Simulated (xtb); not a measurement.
**CH6BNS (SMILES CSBN) at GFN0-xTB**

Aim: the vertical singlet–triplet gap of CH6BNS at GFN0-xTB, from 2 runs. 

Program for the calculation: xtb 6.7.1.

18 further runs of the same task are left out: 18 set aside as unsound or not needed.

### Step 1. The structure to begin with

CH6BNS has 10 atoms, charge 0, and is taken as a singlet. As SMILES, `CSBN`. The shape is that of a GFN2-xTB optimisation. This is one conformer, not always the lowest.

Bond lengths: C1–S2 1.826 Å, S2–B3 1.802 Å, B3–N4 1.384 Å, C1–H5 1.085 Å, C1–H6 1.085 Å, C1–H7 1.085 Å, B3–H8 1.170 Å, N4–H9 1.005 Å, N4–H10 1.006 Å. Some angles: C1–S2–B3 101.4°, S2–B3–N4 119.2°, S2–C1–H5 109.5°, S2–C1–H6 109.6°, S2–C1–H7 107.1°, S2–B3–H8 119.7°, N4–B3–H8 121.1°, B3–N4–H9 123.9°, B3–N4–H10 123.0°, H5–C1–H6 110.5°.

### Step 2. Energy and gradient at GFN0-xTB

File .CHRG:

```
0
```

File .UHF:

```
0
```

File geom.xyz:

```xyz
10

C     -1.83964     0.60490     0.00678
S     -0.34914     0.37389    -1.02244
B      0.80751    -0.31375     0.17593
N      2.09271    -0.62952    -0.22932
H     -1.62456     1.31127     0.80227
H     -2.14766    -0.35033     0.41968
H     -2.61563     0.99880    -0.64065
H      0.46364    -0.48613     1.28048
H      2.79320    -1.01618     0.37840
H      2.41957    -0.49294    -1.17113
```

Command:

```
$ xtb geom.xyz --json --grad --gfn 0 > run.log 2> xtb.err
```

Log:

```text
* xtb version 6.7.1
[...]
          :  # basis functions                  34          :
[...]
          :  # electrons                        24          :
[...]
 Zeroth order Hamiltonian       ...        0 min,  0.000 sec ( 11.976%)
[...]
         ::                     SUMMARY                     ::
         :::::::::::::::::::::::::::::::::::::::::::::::::::::
         :: total energy             -13.012432926863 Eh    ::
         :: gradient norm              0.024367989691 Eh/a0 ::
         :: HOMO-LUMO gap              5.153157644472 eV    ::
         ::.................................................::
         :: H0 energy                -13.093550454336 Eh    ::
         :: repulsion energy           0.161989960603 Eh    ::
         :: electrostat energy        -0.070845609933 Eh    ::
         :: -> Gsolv                   0.000000000000 Eh    ::
         ::    -> Gsasa                0.000000000000 Eh    ::
         ::    -> Gshift               0.000000000000 Eh    ::
         :: dispersion energy         -0.002104677703 Eh    ::
         :: short-range corr.         -0.007922145496 Eh    ::
         :: add. restraining           0.000000000000 Eh    ::
         :: total charge               0.000000000000 e     ::
         :::::::::::::::::::::::::::::::::::::::::::::::::::::
[...]
        12        2.0000           -0.4061155             -11.0510 (HOMO)
        13                         -0.2167405              -5.8978 (LUMO)
[...]
     #   Z          covCN         q      C6AA      α(0)
     1   6 C        3.744    -0.415    33.184     8.316
     2  16 S        1.886     0.066   135.895    19.655
     3   5 B        2.679     0.106    33.853     9.521
     4   7 N        2.579    -1.079    54.885    11.090
     5   1 H        0.925     0.142     1.449     1.883
     6   1 H        0.925     0.141     1.452     1.884
     7   1 H        0.925     0.143     1.439     1.876
     8   1 H        0.939     0.102     1.764     2.077
     9   1 H        0.860     0.394     0.490     1.096
    10   1 H        0.860     0.399     0.481     1.087
[...]
     #   Z sym  total        # sym  WBO       # sym  WBO       # sym  WBO
 ---------------------------------------------------------------------------
     1   6 C    3.967 --     2 S    1.009     5 H    0.979     6 H    0.979
                             7 H    0.978
     2  16 S    2.075 --     1 C    1.009     3 B    1.008
     3   5 B    3.107 --     4 N    1.173     2 S    1.008     8 H    0.897
     4   7 N    3.127 --     3 B    1.173     9 H    0.963    10 H    0.962
     5   1 H    0.986 --     1 C    0.979
     6   1 H    0.985 --     1 C    0.979
     7   1 H    0.984 --     1 C    0.978
     8   1 H    0.905 --     3 B    0.897
     9   1 H    0.974 --     4 N    0.963
    10   1 H    0.971 --     4 N    0.962
 ---------------------------------------------------------------------------
[...]
          | TOTAL ENERGY              -13.012432926863 Eh   |
          | GRADIENT NORM               0.024367989691 Eh/α |
          | HOMO-LUMO GAP               5.153157644472 eV   |
           -------------------------------------------------
[...]
```

Standard error:

```text
normal termination of xtb
```

It took 0.026 s on 1 thread of Intel Xeon 6975P-C (Granite Rapids), shared host.

### Step 3. The triplet, same level

File input.inp:

```
$chrg 0
$spin 2
$end
```

File struc.tmol:

```
$coord
     -3.476415767907      1.143095332786      0.012812343125  c
     -0.659778979152      0.706549700736     -1.932131578862  s
      1.525972742897     -0.592901571601      0.332459517105  b
      3.954648758266     -1.189620389974     -0.433351994899  n
     -3.069973473022      2.477941175438      1.516070578004  h
     -4.058489208814     -0.662027753240      0.793080259983  h
     -4.942824343355      1.887458453276     -1.210653041741  h
      0.876152620421     -0.918652560964      2.419756508061  h
      5.278383011305     -1.920301893322      0.715072365558  h
      4.572324639361     -0.931521595873     -2.213114956333  h
$end
```

Command:

```
$ xtb struc.tmol --gfn 0 --grad --json --input input.inp | tee out.txt
```

Log (excerpt; [...] marks lines left out):

```text
* xtb version 6.7.1
[...]
          :  # basis functions                  34          :
[...]
          :  # electrons                        24          :
[...]
 Zeroth order Hamiltonian       ...        0 min,  0.000 sec ( 12.030%)
[...]
         ::                     SUMMARY                     ::
         :::::::::::::::::::::::::::::::::::::::::::::::::::::
         :: total energy             -12.823594986826 Eh    ::
         :: gradient norm              0.091977400042 Eh/a0 ::
         :: HOMO-LUMO gap              0.057844657097 eV    ::
         ::.................................................::
         :: H0 energy                -12.904712514294 Eh    ::
         :: repulsion energy           0.161989960599 Eh    ::
         :: electrostat energy        -0.070845609932 Eh    ::
         :: -> Gsolv                   0.000000000000 Eh    ::
         ::    -> Gsasa                0.000000000000 Eh    ::
         ::    -> Gshift               0.000000000000 Eh    ::
         :: dispersion energy         -0.002104677703 Eh    ::
         :: short-range corr.         -0.007922145496 Eh    ::
         :: add. restraining           0.000000000000 Eh    ::
         :: total charge              -0.000000000000 e     ::
         :::::::::::::::::::::::::::::::::::::::::::::::::::::
[...]
        13        0.7538           -0.2167405              -5.8978 (HOMO)
        14        0.2462           -0.2146147              -5.8400 (LUMO)
[...]
          | TOTAL ENERGY              -12.823594986826 Eh   |
          | GRADIENT NORM               0.091977400042 Eh/α |
          | HOMO-LUMO GAP               0.057844657097 eV   |
           -------------------------------------------------
[...]
```

Standard error:

```text
normal termination of xtb
```

It took 0.026 s on 1 thread of Intel Xeon 6975P-C (Granite Rapids), shared host.

### Step 4. Results

Level: GFN0-xTB.

| quantity | value |
| --- | --- |
| singlet: total energy | -13.01243 Eh |
| singlet: dipole moment | 1.90 D |
| singlet: HOMO energy | -11.05 eV |
| singlet: LUMO energy | -5.90 eV |
| singlet: HOMO–LUMO gap | 5.15 eV |
| singlet: dispersion energy | -5.53 kJ/mol |
| singlet: largest force on an atom | 0.825 eV/Å |
| singlet: mean polarisability (D4 model) | 58.5 bohr³ |
| triplet: total energy | -12.82359 Eh |
| triplet: dipole moment | 0.99 D |
| triplet: HOMO energy (partly filled) | -5.90 eV |
| triplet: LUMO energy | -5.84 eV |
| triplet: dispersion energy | -5.53 kJ/mol |
| triplet: largest force on an atom | 3.494 eV/Å |
| triplet: mean polarisability (D4 model) | 58.5 bohr³ |
| vertical energy of the triplet above the singlet | 5.139 eV |

**Reading.** The method runs without spin polarisation, so open shells lack the exchange term that lowers high spin: such gaps come out too high and can have the wrong sign. The largest force (singlet) is 0.82 eV/Å: the shape isn't a stationary point for this species at this level. At this shape the triplet lies 5.14 eV (118 kcal/mol) above the singlet.
